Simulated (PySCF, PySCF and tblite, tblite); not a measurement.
# C5H9NOS2: a path driven as rotation about a bond, and NMR exchange, part 2 of 2

PySCF and tblite. Atoms count from 0. The steps go on from the part before.

## 7. Shieldings, saddle of leg 1: PBE/pcSseg-1 in dimethylsulfoxide

Job settings and geometry (Å):

```
{"job": {"kind": "nmr", "xc": "PBE", "basis": "pcSseg-1", "solvent": "dimethylsulfoxide", "pop": false}, "charge": 0, "multiplicity": 1}
C      3.572486     1.298335     1.415221
C      2.708968     0.298890     1.430988
S      1.601345    -0.030656     0.107783
S      0.520045    -1.595346     0.973556
C     -0.609269    -1.990024    -0.397580
C     -1.786509    -1.022452    -0.446686
O     -2.882291    -1.323172    -0.028825
N     -1.491076     0.172056    -0.996102
C     -2.453916     1.243168    -1.076748
H      4.239655     1.460084     2.243003
H      3.644183     1.977124     0.583527
H      2.612196    -0.397744     2.248341
H     -0.979459    -2.988960    -0.170588
H     -0.034772    -2.000314    -1.323624
H     -0.545887     0.377056    -1.282172
H     -3.394979     0.868977    -0.677264
H     -2.595475     1.551020    -2.113968
H     -2.125245     2.101958    -0.488862
```

The log of the run:

```text
coarse grid: 16408 points
cycle   1  E = -1121.2216133549  dE =  1.137e+00  |g| = 9.679e-01  |ddm| = 4.033e+00
cycle   2  E = -1118.5527472859  dE =  2.669e+00  |g| = 2.783e+00  |ddm| = 4.880e+00
cycle   3  E = -1121.2754163411  dE = -2.723e+00  |g| = 7.399e-01  |ddm| = 4.827e+00
cycle   4  E = -1121.3914238130  dE = -1.160e-01  |g| = 2.876e-01  |ddm| = 6.500e-01
cycle   5  E = -1121.3930849598  dE = -1.661e-03  |g| = 2.883e-01  |ddm| = 4.032e-01
cycle   6  E = -1121.4106690095  dE = -1.758e-02  |g| = 5.210e-02  |ddm| = 2.382e-01
cycle   7  E = -1121.4111281880  dE = -4.592e-04  |g| = 2.699e-02  |ddm| = 6.670e-02
cycle   8  E = -1121.4112711122  dE = -1.429e-04  |g| = 1.080e-02  |ddm| = 2.634e-02
cycle   9  E = -1121.4112996453  dE = -2.853e-05  |g| = 3.170e-03  |ddm| = 1.083e-02
cycle  10  E = -1121.4113016480  dE = -2.003e-06  |g| = 1.080e-03  |ddm| = 3.743e-03
final grid: 150080 points
cycle  11  E = -1121.5007182037  dE = -9.086e-06  |g| = 2.075e-02  |ddm| = 4.395e-02
cycle  12  E = -1121.5003283695  dE =  3.898e-04  |g| = 4.741e-02  |ddm| = 5.357e-02
cycle  13  E = -1121.5008006993  dE = -4.723e-04  |g| = 8.288e-03  |ddm| = 4.084e-02
cycle  14  E = -1121.5008149077  dE = -1.421e-05  |g| = 8.678e-04  |ddm| = 7.067e-03
cycle  15  E = -1121.5008150995  dE = -1.918e-07  |g| = 3.746e-04  |ddm| = 1.292e-03
cycle  16  E = -1121.5008151305  dE = -3.102e-08  |g| = 1.323e-04  |ddm| = 3.885e-04
cycle  17  E = -1121.5008151349  dE = -4.395e-09  |g| = 3.432e-05  |ddm| = 1.300e-04
cycle  18  E = -1121.5008151352  dE = -2.801e-10  |g| = 1.190e-05  |ddm| = 3.571e-05
converged SCF energy = -1121.5008151352

GIAO shielding tensors (ppm)
atom      isotropic    diamagn.    paramagn.     s11        s22        s33       span
  0 C       70.236     251.640    -181.403    -35.283     80.357    165.634    200.917
  1 C       44.331     262.003    -217.672    -50.265     57.277    125.982    176.247
  2 S      380.650    1060.539    -679.889    235.582    296.221    610.148    374.566
  3 S      393.055    1057.973    -664.918    191.584    382.347    605.232    413.648
  4 C      139.833     254.357    -114.524    121.149    145.595    152.756     31.607
  5 C       16.782     248.375    -231.593    -64.066     27.148     87.264    151.330
  6 O      -28.784     400.012    -428.797   -292.033   -118.903    324.582    616.615
  7 N      129.869     329.150    -199.282     43.405    158.026    188.175    144.770
  8 C      156.187     242.759     -86.571    125.922    158.459    184.181     58.259
  9 H       25.936      26.669      -0.733     22.290     24.968     30.550      8.261
 10 H       26.156      31.468      -5.311     22.756     24.708     31.005      8.249
 11 H       25.470      30.719      -5.249     21.854     23.561     30.994      9.140
 12 H       28.561      30.028      -1.466     23.101     27.327     35.255     12.154
 13 H       28.146      30.877      -2.731     24.938     27.087     32.413      7.475
 14 H       26.259      37.039     -10.780     19.068     28.304     31.405     12.337
 15 H       27.686      28.793      -1.108     23.350     27.730     31.977      8.627
 16 H       28.959      26.352       2.607     23.558     26.861     36.458     12.901
 17 H       28.863      29.499      -0.636     23.094     28.025     35.470     12.377
```

It took 23 s on 1 thread of Arm Neoverse V2, shared host; peak memory 0.87 GiB.

This run: HOMO -4.90 eV, LUMO -2.19 eV; dipole 4.50 D.

## 8. Shieldings, end: PBE/pcSseg-1 in dimethylsulfoxide

Job settings and geometry (Å):

```
{"job": {"kind": "nmr", "xc": "PBE", "basis": "pcSseg-1", "solvent": "dimethylsulfoxide", "pop": false}, "charge": 0, "multiplicity": 1}
C      3.547093     0.972396     0.874954
C      2.595582     0.117639     1.196676
S      0.893003     0.587529     1.367504
S     -0.030654    -1.219776     1.537111
C     -0.360626    -1.679136    -0.209919
C     -1.607532    -1.000863    -0.759973
O     -2.614180    -1.622249    -1.018784
N     -1.471429     0.326932    -0.948440
C     -2.561152     1.155392    -1.402976
H      4.572872     0.656757     0.797488
H      3.337471     2.011381     0.689294
H      2.768028    -0.928399     1.395552
H     -0.522417    -2.755558    -0.189389
H      0.525890    -1.443372    -0.798097
H     -0.631256     0.795671    -0.642290
H     -3.393937     0.498120    -1.646800
H     -2.265775     1.715583    -2.291274
H     -2.868307     1.854767    -0.623127
```

The log of the run:

```text
coarse grid: 16408 points
cycle   1  E = -1121.2362974399  dE =  1.138e+00  |g| = 9.637e-01  |ddm| = 4.076e+00
cycle   2  E = -1118.5660396506  dE =  2.670e+00  |g| = 2.770e+00  |ddm| = 5.808e+00
cycle   3  E = -1121.2893067097  dE = -2.723e+00  |g| = 7.377e-01  |ddm| = 5.769e+00
cycle   4  E = -1121.4043611355  dE = -1.151e-01  |g| = 2.849e-01  |ddm| = 6.341e-01
cycle   5  E = -1121.4056069624  dE = -1.246e-03  |g| = 2.889e-01  |ddm| = 4.027e-01
cycle   6  E = -1121.4232709058  dE = -1.766e-02  |g| = 4.901e-02  |ddm| = 2.371e-01
cycle   7  E = -1121.4236943701  dE = -4.235e-04  |g| = 2.335e-02  |ddm| = 6.980e-02
cycle   8  E = -1121.4237968721  dE = -1.025e-04  |g| = 9.836e-03  |ddm| = 2.480e-02
cycle   9  E = -1121.4238204775  dE = -2.361e-05  |g| = 3.061e-03  |ddm| = 9.573e-03
cycle  10  E = -1121.4238224613  dE = -1.984e-06  |g| = 9.129e-04  |ddm| = 3.573e-03
final grid: 150080 points
cycle  11  E = -1121.5129307378  dE = -3.526e-06  |g| = 2.116e-02  |ddm| = 4.373e-02
cycle  12  E = -1121.5125318974  dE =  3.988e-04  |g| = 4.801e-02  |ddm| = 5.492e-02
cycle  13  E = -1121.5130168028  dE = -4.849e-04  |g| = 8.606e-03  |ddm| = 4.153e-02
cycle  14  E = -1121.5130320835  dE = -1.528e-05  |g| = 8.542e-04  |ddm| = 7.472e-03
cycle  15  E = -1121.5130322659  dE = -1.824e-07  |g| = 3.585e-04  |ddm| = 1.230e-03
cycle  16  E = -1121.5130322951  dE = -2.921e-08  |g| = 1.066e-04  |ddm| = 3.606e-04
cycle  17  E = -1121.5130322978  dE = -2.685e-09  |g| = 3.342e-05  |ddm| = 1.196e-04
cycle  18  E = -1121.5130322981  dE = -2.492e-10  |g| = 1.252e-05  |ddm| = 3.377e-05
converged SCF energy = -1121.5130322981

GIAO shielding tensors (ppm)
atom      isotropic    diamagn.    paramagn.     s11        s22        s33       span
  0 C       65.731     252.481    -186.750    -41.441     74.432    164.203    205.643
  1 C       28.765     261.880    -233.115    -55.668     54.539     87.425    143.093
  2 S      364.357    1059.257    -694.900    270.744    299.385    522.942    252.198
  3 S      357.711    1057.599    -699.888    230.512    297.037    545.584    315.072
  4 C      134.234     253.836    -119.601    117.918    133.875    150.910     32.991
  5 C       14.502     248.559    -234.057    -62.098     19.902     85.702    147.800
  6 O      -42.748     399.187    -441.936   -322.198   -115.202    309.155    631.353
  7 N      133.665     329.146    -195.480     47.900    158.001    195.095    147.196
  8 C      156.377     241.512     -85.135    124.981    159.598    184.553     59.571
  9 H       25.831      27.258      -1.427     22.282     24.914     30.298      8.016
 10 H       25.948      31.452      -5.504     22.564     24.713     30.567      8.003
 11 H       25.215      31.280      -6.066     22.887     23.478     29.279      6.392
 12 H       28.735      31.044      -2.309     23.722     27.410     35.073     11.351
 13 H       28.283      32.269      -3.986     25.003     28.114     31.732      6.729
 14 H       25.209      37.084     -11.875     17.009     26.887     31.730     14.721
 15 H       27.610      28.202      -0.592     23.068     27.742     32.020      8.953
 16 H       28.931      26.963       1.968     23.587     26.999     36.206     12.618
 17 H       28.973      27.782       1.190     23.278     27.717     35.923     12.645
```

Wall time 23 s (1 thread of Arm Neoverse V2, shared host); peak memory 0.81 GiB.

Key values: HOMO -5.68 eV, LUMO -1.73 eV; dipole 5.09 D.

## 9. The path in numbers

Job settings and geometry (Å):

```
{"job": {"smiles": "C=CSSCC(=O)NC", "charge": 0, "mult": 1, "motion": "rotation", "what": "dichalcogenide", "atoms": [2, 3], "drives": [{"terms": [["t", [1, 2, 3, 4], 1.0]], "by": 180, "n": 12}], "study": "path", "level": {"kind": "nmr", "xc": "PBE", "basis": "pcSseg-1", "solvent": "dimethylsulfoxide"}, "fields": [90, 250, 900], "first": 3, "seed": 909, "kind": "path"}, "charge": 0, "multiplicity": 1}
C      2.064756     1.533050     0.843667
C      1.675119     0.272942     0.872948
S      2.072761    -0.887239    -0.408634
S      0.993923    -2.515069     0.146068
C     -0.625164    -2.240695    -0.684841
C     -1.238106    -0.933321    -0.218912
O     -1.936338    -0.852550     0.767311
N     -0.912651     0.124067    -0.994035
C     -1.333861     1.467588    -0.682264
H      1.813232     2.208498     1.642736
H      2.656445     1.925809     0.034668
H      1.083656    -0.153248     1.667755
H     -1.236491    -3.076694    -0.351339
H     -0.469750    -2.281047    -1.761741
H     -0.276277     0.006376    -1.766967
H     -2.012888     1.408530     0.166674
H     -1.851570     1.910503    -1.533897
H     -0.475555     2.088817    -0.415823
```

The log of the run:

```text
stationary points (kcal/mol above the start)
  n  kind          group   xTB      DFT    lowest mode
  0  minimum      C1       0.00     0.00      33.5
  1  saddle       C1       5.48     9.15     -50.9
  2  minimum      C1       1.28     1.27      16.5

GFN2-xTB energies: T/K, barrier G, reaction G (kcal/mol), k forward, k back (1/s)
 150.00     5.04     0.91   1.43e+05   2.98e+06
 200.00     5.00     0.82   1.43e+07   1.14e+08
 250.00     4.98     0.74   2.29e+08   1.02e+09
 298.15     4.99     0.67   1.38e+09   4.26e+09
 350.00     5.00     0.59   5.48e+09   1.29e+10
 400.00     5.04     0.52   1.48e+10   2.85e+10
 500.00     5.13     0.39   5.94e+10   8.77e+10

PBE/pcSseg-1 + D3(BJ), IEF-PCM dimethylsulfoxide energies: T/K, barrier G, reaction G (kcal/mol), k forward, k back (1/s)
 150.00     8.71     0.90      0.636       12.8
 200.00     8.67     0.81   1.39e+03   1.07e+04
 250.00     8.66     0.73   1.41e+05   6.16e+05
 298.15     8.66     0.66    2.8e+06   8.51e+06
 350.00     8.68     0.58   2.79e+07   6.44e+07
 400.00     8.71     0.51   1.46e+08   2.77e+08
 500.00     8.81     0.38   1.47e+09   2.15e+09
```

Barriers by level (kcal/mol; entropies in cal/(mol K)). Zero-point and thermal terms come from xTB in every row. ΔG‡ leaves symmetry out; the rate counts one path; effective ΔG‡, where given, is the barrier that would give that rate by Eyring's equation alone:

```csv
level,ΔE‡,with zero-point,ΔH‡,ΔS‡,ΔG‡ (298 K),ΔE of reaction,k at 298 K (1/s),effective ΔG‡
GFN2-xTB,5.48,5.26,4.93,-0.2,4.99,1.28,1.4e+09,4.99
"PBE/pcSseg-1 + D3(BJ), IEF-PCM dimethylsulfoxide",9.15,8.93,8.60,-0.2,8.66,1.27,2.8e+06,8.66
```

Sites that the driver pairs across this motion, and where their lines would merge (no couplings; faster rotations or exchange between molecules can average them sooner):

```csv
nucleus,sites: shielding (ppm),proton frequency (MHz),spread (Hz),coalescence (K),lines at 298 K
¹⁷O,O6: -19.7; O6 (end): -42.7,900,2809,194,–
¹⁵N,N7: 118.0; N7 (end): 133.7,900,1430,188,–
¹³C,C5: 18.2; C5 (end): 14.5,900,830,184,–
¹H,H14: 26.10; H14 (end): 25.21,900,805,184,–
¹³C,C1: 25.3; C1 (end): 28.8,900,795,183,–
¹³C,C8: 153.8; C8 (end): 156.4,900,589,181,–
¹³C,C0: 68.0; C0 (end): 65.7,900,506,180,–
¹H,H11: 25.58; H11 (end): 25.21,900,325,176,–
```

Rows that set an atom against itself at the end compare its shielding in the two forms.

Lines of quadrupolar nuclei are broad, so their coalescence could hardly be seen.

## 10. What came out

The summary covers parts 1 to 2.

| quantity | value |
| --- | --- |
| barrier (PBE/pcSseg-1 + D3(BJ), IEF-PCM dimethylsulfoxide) | ΔE‡ 9.2, ΔG‡(298 K) 8.7 kcal/mol |
| barrier (GFN2-xTB) | ΔE‡ 5.5 kcal/mol |
| rate at 298 K | 2.8e+06 s⁻¹ |
| end of the path | 1.3 kcal/mol from the start |

What this shows: The barrier is 9.2 kcal/mol at the DFT level (xTB: 5.5); with thermal terms and the count of paths the DFT value gives a rate of 2.8e+06 s⁻¹ at 298 K. An error of 1.4 kcal/mol changes that rate tenfold.
